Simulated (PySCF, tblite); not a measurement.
# C₂BFO₄: changes of charge

What do calculations give for the changes of charge of C₂BFO₄ (`O=C1OB(F)OC1=O`)?

Computed with tblite 0.8.0 and PySCF 2.14.0 and routines of our own; the level stands in each step. Atoms count from 0.

### 1 The starting structure

8 atoms, charge 0, multiplicity 1; geometry from: start built from the parent or by distance geometry.

### 2 Optimising the geometry with GFN2-xTB

What the job is given:

```
{"job": {"kind": "relax", "xc": "GFN2-xTB", "basis": "xTB"}, "charge": 0, "multiplicity": 1}
O     -1.832400    -1.428900     0.260200
C     -0.832300    -0.729300     0.079200
O      0.510000    -1.191600     0.048600
B      1.419000    -0.024500    -0.183200
F      2.802600     0.026200     0.283700
O      0.505900     1.149100    -0.233800
C     -0.790800     0.715600    -0.077700
O     -1.763900     1.502300    -0.070700
```

Started as:

```sh
$ OMP_NUM_THREADS=1 python redox_run.py task.json out
```

The driver reads the jobs from task.json and runs them one after another.

What it wrote:

```text
step      E/eV     max force
  0    -722.93365    5.370
  1    -723.39580    7.623
  2    -724.06309    2.159
  3    -724.26797    1.691
  4    -724.37668    0.986
  5    -724.40702    0.743
  6    -724.41417    0.736
  7    -724.42206    0.375
  8    -724.43493    0.394
  9    -724.44181    0.291
 10    -724.44578    0.201
 11    -724.44894    0.214
 12    -724.45256    0.271
 13    -724.45625    0.240
 14    -724.45963    0.176
 15    -724.46259    0.160
 16    -724.46485    0.156
 17    -724.46618    0.144
 18    -724.46679    0.077
 19    -724.46699    0.029
 20    -724.46705    0.019
 21    -724.46707    0.018
 22    -724.46710    0.014
 23    -724.46711    0.013
 24    -724.46711    0.007
```

The steps of the relaxation:

| step | energy from step 0 (eV) | largest force (eV/Å) |
| --- | --- | --- |
| 0 | 0.0000 | 5.3696 |
| 1 | -0.4622 | 7.6234 |
| 2 | -1.1294 | 2.1595 |
| 3 | -1.3343 | 1.6915 |
| 4 | -1.4430 | 0.9855 |
| 5 | -1.4734 | 0.7426 |
| 6 | -1.4805 | 0.7358 |
| 7 | -1.4884 | 0.3753 |
| 8 | -1.5013 | 0.3938 |
| 9 | -1.5082 | 0.2907 |
| 10 | -1.5121 | 0.2013 |
| 11 | -1.5153 | 0.2139 |
| 12 | -1.5189 | 0.2706 |
| 13 | -1.5226 | 0.2400 |
| 14 | -1.5260 | 0.1758 |
| 15 | -1.5289 | 0.1601 |
| 16 | -1.5312 | 0.1556 |
| 17 | -1.5325 | 0.1438 |
| 18 | -1.5331 | 0.0774 |
| 19 | -1.5333 | 0.0291 |
| 20 | -1.5334 | 0.0189 |
| 21 | -1.5334 | 0.0180 |
| 22 | -1.5335 | 0.0140 |
| 23 | -1.5335 | 0.0129 |
| 24 | -1.5335 | 0.0070 |

Distances of close pairs at the start and the end, largest changes first:

| bond | before (Å) | after (Å) | change (Å) |
| --- | --- | --- | --- |
| B3–F4 | 1.461 | 1.297 | -0.164 |
| O2–B3 | 1.497 | 1.373 | -0.124 |
| B3–O5 | 1.488 | 1.374 | -0.114 |
| C1–C6 | 1.454 | 1.556 | +0.102 |
| C6–O7 | 1.251 | 1.183 | -0.068 |
| C1–O2 | 1.420 | 1.364 | -0.056 |
| O0–C1 | 1.234 | 1.183 | -0.051 |
| O5–C6 | 1.376 | 1.364 | -0.013 |

The next job starts from the end point, and lists it.

### 3 Infrared spectrum with GFN2-xTB

What the job is given:

```
{"job": {"kind": "ir", "xc": "GFN2-xTB", "basis": "xTB"}, "charge": 0, "multiplicity": 1}
O     -1.711675    -1.493541     0.181195
C     -0.784691    -0.763020     0.099957
O      0.525601    -1.137927     0.146446
B      1.298174    -0.009709     0.017225
F      2.595272    -0.022068     0.021125
O      0.547599     1.132867    -0.116609
C     -0.769661     0.782430    -0.078061
O     -1.682505     1.529793    -0.164926
```

What it wrote:

```text
mode    cm-1     km/mol
  1     140.7      0.00
  2     144.5      9.54
  3     299.6     17.81
  4     324.0      8.43
  5     402.0     15.22
  6     537.0      0.02
  7     580.8    155.91
  8     600.2      0.02
  9     624.4      1.51
 10     756.0      0.81
 11     774.4      0.00
 12     910.2     25.13
 13     940.2      4.69
 14    1137.7    526.82
 15    1169.7    557.37
 16    1422.2    741.32
 17    1836.9    155.66
 18    1877.5    394.92
ZPE 86.597  H(298)-E 105.527  G(298)-E 7.430 kJ/mol  S 329.02 J/(mol K)
```

Which atoms move in the most intense modes:

| cm⁻¹ | km/mol | atoms |
| --- | --- | --- |
| 300 | 17.8 | F4 51 %, O5 10 %, O2 10 % |
| 581 | 155.9 | B3 71 %, O5 11 %, O2 11 % |
| 910 | 25.1 | O5 26 %, O2 26 %, C1 17 %, C6 17 % |
| 1138 | 526.8 | C1 32 %, C6 32 %, O2 17 %, O5 17 % |
| 1170 | 557.4 | B3 52 %, O2 15 %, O5 15 % |
| 1422 | 741.3 | B3 76 %, F4 20 % |
| 1837 | 155.7 | C1 31 %, C6 30 %, O0 19 %, O7 19 % |
| 1878 | 394.9 | C6 31 %, C1 31 %, O7 19 %, O0 18 % |

### 4 Relaxing the molecule at PBE0-D3(BJ)/def2-SVP

The job, as its differences from that of step 3:

```diff
@@ -1,2 +1,2 @@
-{"job": {"kind": "ir", "xc": "GFN2-xTB", "basis": "xTB"}, "charge": 0, "multiplicity": 1}
+{"job": {"xc": "PBE0", "basis": "def2-SVP", "d3": "d3bj", "grid": 1, "kind": "geom"}, "charge": 0, "multiplicity": 1}
 O     -1.711675    -1.493541     0.181195
```

What it wrote:

```text
step   0  E = -501.06747529  max force = 0.005743
step   1  E = -501.06582600  max force = 0.003903
step   2  E = -501.06729124  max force = 0.002787
step   3  E = -501.06742621  max force = 0.003211
step   4  E = -501.06767574  max force = 0.000843
step   5  E = -501.06768219  max force = 0.000432
step   6  E = -501.06768253  max force = 0.000225
optimisation converged
```

Run time: 33 s. Hardware: 1 thread of Arm Neoverse V2, shared host; peak memory 0.46 GiB.

Along the way: (the energy doesn't fall at every step)

| step | energy from step 0 (eV) | largest force component (eV/Å) |
| --- | --- | --- |
| 0 | 0.0000 | 0.2953 |
| 1 | 0.0449 | 0.2007 |
| 2 | 0.0050 | 0.1433 |
| 3 | 0.0013 | 0.1651 |
| 4 | -0.0055 | 0.0433 |
| 5 | -0.0056 | 0.0222 |
| 6 | -0.0056 | 0.0116 |

Close pairs (by a distance rule), those that changed most:

| bond | before (Å) | after (Å) | change (Å) |
| --- | --- | --- | --- |
| C1–C6 | 1.556 | 1.547 | -0.009 |
| B3–O5 | 1.374 | 1.377 | +0.004 |
| O2–B3 | 1.373 | 1.377 | +0.004 |
| O0–C1 | 1.183 | 1.180 | -0.003 |
| C6–O7 | 1.183 | 1.180 | -0.003 |
| B3–F4 | 1.297 | 1.300 | +0.003 |
| O5–C6 | 1.364 | 1.366 | +0.002 |
| C1–O2 | 1.364 | 1.366 | +0.002 |

The final coordinates are the input of the step that follows.

| at the end point | value |
| --- | --- |
| point group (found at 0.08 Å tolerance) | C2v |
| rotational constants (GHz, main isotopes) | 3.921, 1.927, 1.292 |
| dipole moment (D) | 1.85 |

### 5 Harmonic vibrations (C2BFO4): PBE0-D3(BJ)/def2-SVP

What the job is given:

```
{"job": {"xc": "PBE0", "basis": "def2-SVP", "d3": "d3bj", "grid": 2, "kind": "hessian"}, "charge": 0, "multiplicity": 1}
O     -1.731110    -1.125139     0.953484
C     -0.788245    -0.579449     0.499488
O      0.516802    -0.894155     0.751416
B      1.294545    -0.022344     0.022586
F      2.594097    -0.049985     0.029613
O      0.561405     0.880404    -0.714996
C     -0.758288     0.614924    -0.483378
O     -1.673046     1.194867    -0.952217
```

What it wrote:

```text
coarse grid: 8688 points
cycle   1  E = -500.6191208844  dE =  1.938e+00  |g| = 1.357e+00  |ddm| = 3.665e+00
cycle   2  E = -499.4085693556  dE =  1.211e+00  |g| = 2.911e+00  |ddm| = 3.090e+00
cycle   3  E = -500.9480975109  dE = -1.540e+00  |g| = 3.744e-01  |ddm| = 2.312e+00
cycle   4  E = -500.9700390275  dE = -2.194e-02  |g| = 1.605e-01  |ddm| = 3.766e-01
cycle   5  E = -500.9746910377  dE = -4.652e-03  |g| = 2.397e-02  |ddm| = 1.226e-01
cycle   6  E = -500.9747943255  dE = -1.033e-04  |g| = 9.246e-03  |ddm| = 2.152e-02
cycle   7  E = -500.9748088352  dE = -1.451e-05  |g| = 2.435e-03  |ddm| = 6.896e-03
cycle   8  E = -500.9748099292  dE = -1.094e-06  |g| = 5.269e-04  |ddm| = 2.487e-03
final grid: 90064 points
cycle   9  E = -501.0677035104  dE = -2.055e-05  |g| = 1.342e-02  |ddm| = 2.469e-02
cycle  10  E = -501.0676226297  dE =  8.088e-05  |g| = 2.484e-02  |ddm| = 2.549e-02
cycle  11  E = -501.0677341489  dE = -1.115e-04  |g| = 2.940e-03  |ddm| = 1.758e-02
cycle  12  E = -501.0677357812  dE = -1.632e-06  |g| = 2.485e-04  |ddm| = 2.177e-03
cycle  13  E = -501.0677357924  dE = -1.113e-08  |g| = 8.171e-05  |ddm| = 2.686e-04
cycle  14  E = -501.0677357935  dE = -1.134e-09  |g| = 3.154e-05  |ddm| = 7.759e-05
cycle  15  E = -501.0677357937  dE = -1.639e-10  |g| = 5.923e-06  |ddm| = 2.321e-05
cycle  16  E = -501.0677357937  dE = -1.182e-11  |g| = 1.244e-06  |ddm| = 5.711e-06
converged SCF energy = -501.0677357937

mode    cm-1
  1     146.4
  2     148.3
  3     338.8
  4     345.2
  5     453.7
  6     572.3
  7     624.0
  8     684.1
  9     690.3
 10     785.9
 11     833.1
 12    1010.3
 13    1040.1
 14    1272.5
 15    1377.4
 16    1560.3
 17    1989.2
 18    2009.8
ZPE 94.993  H(298)-E 113.050  G(298)-E 16.416 kJ/mol  S 324.11 J/(mol K)
```

It took 2.6 min on 1 thread of Arm Neoverse V2, shared host; peak memory 1.6 GiB.

Zero-point energy 94.99 kJ/mol (xTB gave 86.60).

### 6 Single point (C2BFO4): B3LYP-D3(BJ)/ma-def2-SVP

Geometry: PBE0-D3(BJ)/def2-SVP.

The job, as its differences from that of step 5:

```diff
@@ -1,2 +1,2 @@
-{"job": {"xc": "PBE0", "basis": "def2-SVP", "d3": "d3bj", "grid": 2, "kind": "hessian"}, "charge": 0, "multiplicity": 1}
+{"job": {"kind": "sp", "xc": "B3LYP", "basis": "ma-def2-SVP", "d3": "d3bj", "grid": 2}, "charge": 0, "multiplicity": 1}
 O     -1.731110    -1.125139     0.953484
```

What it wrote:

```text
coarse grid: 8688 points
cycle   1  E = -501.1443554668  dE =  1.935e+00  |g| = 1.388e+00  |ddm| = 4.131e+00
cycle   2  E = -499.6611294188  dE =  1.483e+00  |g| = 3.162e+00  |ddm| = 7.006e+00
cycle   3  E = -501.4753737589  dE = -1.814e+00  |g| = 4.410e-01  |ddm| = 5.313e+00
cycle   4  E = -501.5053418133  dE = -2.997e-02  |g| = 1.947e-01  |ddm| = 5.898e-01
cycle   5  E = -501.5121717813  dE = -6.830e-03  |g| = 2.978e-02  |ddm| = 2.224e-01
cycle   6  E = -501.5123384541  dE = -1.667e-04  |g| = 1.076e-02  |ddm| = 4.787e-02
cycle   7  E = -501.5123573778  dE = -1.892e-05  |g| = 3.209e-03  |ddm| = 1.188e-02
cycle   8  E = -501.5123592303  dE = -1.853e-06  |g| = 6.524e-04  |ddm| = 3.694e-03
final grid: 90064 points
cycle   9  E = -501.6153391327  dE = -4.495e-05  |g| = 4.262e-03  |ddm| = 6.726e-02
cycle  10  E = -501.6153265314  dE =  1.260e-05  |g| = 9.266e-03  |ddm| = 1.529e-02
cycle  11  E = -501.6153422912  dE = -1.576e-05  |g| = 7.612e-04  |ddm| = 1.171e-02
cycle  12  E = -501.6153423978  dE = -1.066e-07  |g| = 2.890e-04  |ddm| = 1.169e-03
cycle  13  E = -501.6153424122  dE = -1.442e-08  |g| = 7.473e-05  |ddm| = 3.145e-04
cycle  14  E = -501.6153424133  dE = -1.067e-09  |g| = 1.728e-05  |ddm| = 1.075e-04
converged SCF energy = -501.6153424133
```

It took 5.8 s on 1 thread of Arm Neoverse V2, shared host; peak memory 0.57 GiB.

### 7 Single point (C₂BFO₄+ (doublet)): B3LYP-D3(BJ)/ma-def2-SVP

Geometry: PBE0-D3(BJ)/def2-SVP, that of another charge or spin state.

The job, as its differences from that of step 6:

```diff
@@ -1,2 +1,2 @@
-{"job": {"kind": "sp", "xc": "B3LYP", "basis": "ma-def2-SVP", "d3": "d3bj", "grid": 2}, "charge": 0, "multiplicity": 1}
+{"job": {"kind": "sp", "xc": "B3LYP", "basis": "ma-def2-SVP", "d3": "d3bj", "grid": 2}, "charge": 1, "multiplicity": 2}
 O     -1.731110    -1.125139     0.953484
```

What it wrote:

```text
final grid: 90064 points
cycle   1  E = -501.1039798284  dE =  3.959e-02  |g| = 4.467e-01  |ddm| = 8.403e-01
cycle   2  E = -500.7761281941  dE =  3.279e-01  |g| = 1.007e+00  |ddm| = 1.436e+00
cycle   3  E = -501.1794007536  dE = -4.033e-01  |g| = 1.284e-01  |ddm| = 1.143e+00
cycle   4  E = -501.1863062549  dE = -6.906e-03  |g| = 3.770e-02  |ddm| = 2.335e-01
cycle   5  E = -501.1867209514  dE = -4.147e-04  |g| = 1.869e-02  |ddm| = 5.076e-02
cycle   6  E = -501.1868027915  dE = -8.184e-05  |g| = 1.091e-02  |ddm| = 2.621e-02
cycle   7  E = -501.1868461292  dE = -4.334e-05  |g| = 4.883e-03  |ddm| = 1.757e-02
cycle   8  E = -501.1868584411  dE = -1.231e-05  |g| = 1.245e-03  |ddm| = 7.104e-03
cycle   9  E = -501.1868601640  dE = -1.723e-06  |g| = 9.133e-04  |ddm| = 3.710e-03
cycle  10  E = -501.1868606292  dE = -4.652e-07  |g| = 1.968e-04  |ddm| = 1.284e-03
cycle  11  E = -501.1868607250  dE = -9.580e-08  |g| = 5.244e-05  |ddm| = 6.671e-04
cycle  12  E = -501.1868607315  dE = -6.491e-09  |g| = 2.918e-05  |ddm| = 1.976e-04
converged SCF energy = -501.1868607315
```

It took 13 s on 1 thread of Arm Neoverse V2, shared host; peak memory 0.58 GiB.

### 8 Relaxing the molecule with GFN2-xTB

This step treats C2BFO4+ (doublet), labelled `O=[C]OB(F)[O+]=C=O` (the label fixes atoms and charge, not where charge and spin sit).

What the job is given:

```
{"job": {"kind": "relax", "xc": "GFN2-xTB", "basis": "xTB"}, "charge": 1, "multiplicity": 2}
O     -1.714900    -1.131300     0.948200
C     -0.799000    -0.570800     0.476500
O      0.534300    -0.901800     0.754600
B      1.292100    -0.007700     0.002000
F      2.590900    -0.053800     0.041000
O      0.550400     0.878700    -0.723800
C     -0.757900     0.620800    -0.494400
O     -1.661600     1.203900    -0.947200
```

What it wrote:

```text
step      E/eV     max force
  0    -707.99346    5.321
  1    -708.65373    2.635
  2    -708.71671    6.088
  3    -708.92549    0.949
  4    -708.96673    0.942
  5    -708.98144    1.151
  6    -708.98853    0.347
  7    -708.99071    0.101
  8    -708.99123    0.081
  9    -708.99217    0.087
 10    -708.99253    0.071
 11    -708.99283    0.045
 12    -708.99309    0.064
 13    -708.99331    0.050
 14    -708.99340    0.022
 15    -708.99342    0.010
 16    -708.99342    0.007
```

The steps of the relaxation:

| step | energy from step 0 (eV) | largest force (eV/Å) |
| --- | --- | --- |
| 0 | 0.0000 | 5.3208 |
| 1 | -0.6603 | 2.6355 |
| 2 | -0.7233 | 6.0879 |
| 3 | -0.9320 | 0.9489 |
| 4 | -0.9733 | 0.9419 |
| 5 | -0.9880 | 1.1509 |
| 6 | -0.9951 | 0.3465 |
| 7 | -0.9973 | 0.1011 |
| 8 | -0.9978 | 0.0811 |
| 9 | -0.9987 | 0.0872 |
| 10 | -0.9991 | 0.0708 |
| 11 | -0.9994 | 0.0452 |
| 12 | -0.9996 | 0.0636 |
| 13 | -0.9998 | 0.0501 |
| 14 | -0.9999 | 0.0220 |
| 15 | -1.0000 | 0.0101 |
| 16 | -1.0000 | 0.0073 |

Close pairs (by a distance rule), those that changed most:

| bond | before (Å) | after (Å) | change (Å) |
| --- | --- | --- | --- |
| C1–C6 | 1.538 | 1.936 | +0.398 |
| C1–O2 | 1.402 | 1.275 | -0.126 |
| O5–C6 | 1.353 | 1.275 | -0.078 |
| B3–O5 | 1.365 | 1.401 | +0.036 |
| B3–F4 | 1.300 | 1.264 | -0.036 |
| O0–C1 | 1.173 | 1.152 | -0.021 |
| C6–O7 | 1.167 | 1.152 | -0.015 |
| O2–B3 | 1.393 | 1.401 | +0.008 |

The final coordinates are the input of the step that follows.

### 9 Vibrational analysis with GFN2-xTB

What the job is given:

```
{"job": {"kind": "ir", "xc": "GFN2-xTB", "basis": "xTB"}, "charge": 1, "multiplicity": 2}
O     -1.775587    -1.133486     0.949811
C     -0.750116    -0.730643     0.614705
O      0.508520    -0.893304     0.740295
B      1.332359    -0.021070     0.016408
F      2.596609    -0.041558     0.026647
O      0.552487     0.880155    -0.720062
C     -0.713071     0.767028    -0.611277
O     -1.716926     1.210827    -0.959661
```

What it wrote:

```text
mode    cm-1     km/mol
  1     137.3      0.04
  2     141.7      8.47
  3     232.2      2.49
  4     289.5     20.06
  5     436.3      1.30
  6     444.6      8.25
  7     483.6      3.48
  8     535.8     13.88
  9     549.7     13.19
 10     553.7    141.93
 11     653.4      0.00
 12     835.3      0.23
 13     952.0    307.76
 14    1096.9    245.03
 15    1232.3    290.41
 16    1528.4    734.35
 17    2075.8    139.09
 18    2125.3    740.27
ZPE 85.555  H(298)-E 105.755  G(298)-E 3.614 kJ/mol  S 342.58 J/(mol K)
```

Which atoms move in the most intense modes:

| cm⁻¹ | km/mol | atoms |
| --- | --- | --- |
| 290 | 20.1 | F4 49 %, O5 12 %, O2 12 % |
| 554 | 141.9 | B3 67 %, O2 12 %, O5 12 % |
| 952 | 307.8 | B3 47 %, O5 23 %, O2 23 % |
| 1097 | 245.0 | O2 24 %, O5 24 %, C1 12 %, C6 12 % |
| 1232 | 290.4 | O5 29 %, O2 29 %, C6 10 %, C1 10 % |
| 1528 | 734.4 | B3 73 %, F4 26 % |
| 2076 | 139.1 | C1 33 %, C6 33 %, O0 16 %, O7 16 % |
| 2125 | 740.3 | C6 33 %, C1 33 %, O7 16 %, O0 16 % |

### 10 Optimising the geometry at PBE0-D3(BJ)/def2-SVP

This step treats C2BFO4+ (doublet), labelled `O=[C]OB(F)[O+]=C=O` (the label fixes atoms and charge, not where charge and spin sit).

What the job is given:

```
{"job": {"xc": "PBE0", "basis": "def2-SVP", "d3": "d3bj", "grid": 1, "kind": "geom"}, "charge": 1, "multiplicity": 2}
O     -1.731110    -1.125139     0.953484
C     -0.788245    -0.579449     0.499488
O      0.516802    -0.894155     0.751416
B      1.294545    -0.022344     0.022586
F      2.594097    -0.049985     0.029613
O      0.561405     0.880404    -0.714996
C     -0.758288     0.614924    -0.483378
O     -1.673046     1.194867    -0.952217
```

What it wrote:

```text
step   0  E = -500.64521594  max force = 0.055701
step   1  E = -500.66309063  max force = 0.015755
step   2  E = -500.66347945  max force = 0.005439
step   3  E = -500.66363626  max force = 0.005139
step   4  E = -500.66376459  max force = 0.004482
step   5  E = -500.66386837  max force = 0.003063
step   6  E = -500.66391898  max force = 0.002372
step   7  E = -500.66393825  max force = 0.001892
step   8  E = -500.66394263  max force = 0.000627
step   9  E = -500.66394532  max force = 0.000892
step  10  E = -500.66394681  max force = 0.001697
step  11  E = -500.66394774  max force = 0.001611
step  12  E = -500.66394953  max force = 0.000735
step  13  E = -500.66395071  max force = 0.000171
optimisation converged
```

Wall time 1.8 min (1 thread of Arm Neoverse V2, shared host); peak memory 0.47 GiB.

The steps of the relaxation:

| step | energy from step 0 (eV) | largest force component (eV/Å) |
| --- | --- | --- |
| 0 | 0.0000 | 2.8643 |
| 1 | -0.4864 | 0.8102 |
| 2 | -0.4970 | 0.2797 |
| 3 | -0.5012 | 0.2643 |
| 4 | -0.5047 | 0.2305 |
| 5 | -0.5076 | 0.1575 |
| 6 | -0.5089 | 0.1220 |
| 7 | -0.5095 | 0.0973 |
| 8 | -0.5096 | 0.0322 |
| 9 | -0.5097 | 0.0459 |
| 10 | -0.5097 | 0.0873 |
| 11 | -0.5097 | 0.0828 |
| 12 | -0.5098 | 0.0378 |
| 13 | -0.5098 | 0.0088 |

Close pairs (by a distance rule), those that changed most:

| bond | before (Å) | after (Å) | change (Å) |
| --- | --- | --- | --- |
| C1–C6 | 1.547 | 1.827 | +0.280 |
| O5–C6 | 1.366 | 1.296 | -0.070 |
| C1–O2 | 1.366 | 1.296 | -0.070 |
| B3–F4 | 1.300 | 1.267 | -0.032 |
| O2–B3 | 1.377 | 1.404 | +0.027 |
| B3–O5 | 1.377 | 1.404 | +0.027 |
| C6–O7 | 1.180 | 1.160 | -0.021 |
| O0–C1 | 1.180 | 1.160 | -0.021 |

The next job starts from the end point, and lists it.

| at the end point | value |
| --- | --- |
| point group (found at 0.08 Å tolerance) | C2v |
| rotational constants (GHz, main isotopes) | 3.698, 1.913, 1.261 |
| ⟨S²⟩ | 0.758 |

### 11 Harmonic vibrations (C₂BFO₄+ (doublet), O=[C]OB(F)[O+]=C=O): PBE0-D3(BJ)/def2-SVP

What the job is given:

```
{"job": {"xc": "PBE0", "basis": "def2-SVP", "d3": "d3bj", "grid": 2, "kind": "hessian"}, "charge": 1, "multiplicity": 2}
O     -1.798032    -1.009069     1.034870
C     -0.781146    -0.617859     0.637730
O      0.478842    -0.836135     0.848249
B      1.318255    -0.042033     0.050300
F      2.584378    -0.086385     0.086809
O      0.580006     0.805137    -0.791371
C     -0.701643     0.673218    -0.653092
O     -1.665055     1.131878    -1.107099
```

What it wrote:

```text
coarse grid: 8688 points
cycle   1  E = -500.1888982317  dE =  2.419e+00  |g| = 9.534e-01  |ddm| = 2.632e+00
cycle   2  E = -498.4678979224  dE =  1.721e+00  |g| = 2.361e+00  |ddm| = 2.097e+00
cycle   3  E = -500.5306378551  dE = -2.063e+00  |g| = 3.155e-01  |ddm| = 1.560e+00
cycle   4  E = -500.5610631884  dE = -3.043e-02  |g| = 1.518e-01  |ddm| = 3.054e-01
cycle   5  E = -500.5699583130  dE = -8.895e-03  |g| = 2.150e-02  |ddm| = 1.014e-01
cycle   6  E = -500.5701604152  dE = -2.021e-04  |g| = 1.217e-02  |ddm| = 2.154e-02
cycle   7  E = -500.5702428548  dE = -8.244e-05  |g| = 3.976e-03  |ddm| = 1.250e-02
cycle   8  E = -500.5702633052  dE = -2.045e-05  |g| = 1.362e-03  |ddm| = 9.675e-03
cycle   9  E = -500.5702655053  dE = -2.200e-06  |g| = 5.158e-04  |ddm| = 2.581e-03
final grid: 90064 points
cycle  10  E = -500.6638948184  dE = -2.226e-05  |g| = 9.695e-03  |ddm| = 1.735e-02
cycle  11  E = -500.6637840561  dE =  1.108e-04  |g| = 1.976e-02  |ddm| = 1.745e-02
cycle  12  E = -500.6639265097  dE = -1.425e-04  |g| = 2.531e-03  |ddm| = 1.267e-02
cycle  13  E = -500.6639289657  dE = -2.456e-06  |g| = 3.430e-04  |ddm| = 1.770e-03
cycle  14  E = -500.6639290386  dE = -7.281e-08  |g| = 1.469e-04  |ddm| = 3.932e-04
cycle  15  E = -500.6639290655  dE = -2.699e-08  |g| = 9.160e-05  |ddm| = 2.564e-04
cycle  16  E = -500.6639290732  dE = -7.611e-09  |g| = 8.170e-05  |ddm| = 1.677e-04
cycle  17  E = -500.6639290774  dE = -4.263e-09  |g| = 3.613e-05  |ddm| = 1.154e-04
cycle  18  E = -500.6639290781  dE = -7.303e-10  |g| = 1.173e-05  |ddm| = 4.579e-05
cycle  19  E = -500.6639290782  dE = -7.287e-11  |g| = 2.448e-06  |ddm| = 1.306e-05
converged SCF energy = -500.6639290782

mode    cm-1
  1     123.6
  2     141.5
  3     253.5
  4     326.2
  5     466.1
  6     469.1
  7     482.6
  8     566.9
  9     608.8
 10     633.2
 11     694.4
 12     899.7
 13    1151.3
 14    1224.8
 15    1238.3
 16    1632.8
 17    2010.0
 18    2078.6
ZPE 89.728  H(298)-E 109.237  G(298)-E 8.211 kJ/mol  S 338.84 J/(mol K)
```

It took 5.4 min on 1 thread of Arm Neoverse V2, shared host; peak memory 1.8 GiB.

Zero-point energy 89.73 kJ/mol (xTB gave 85.56).

[end of part 1 of 4]
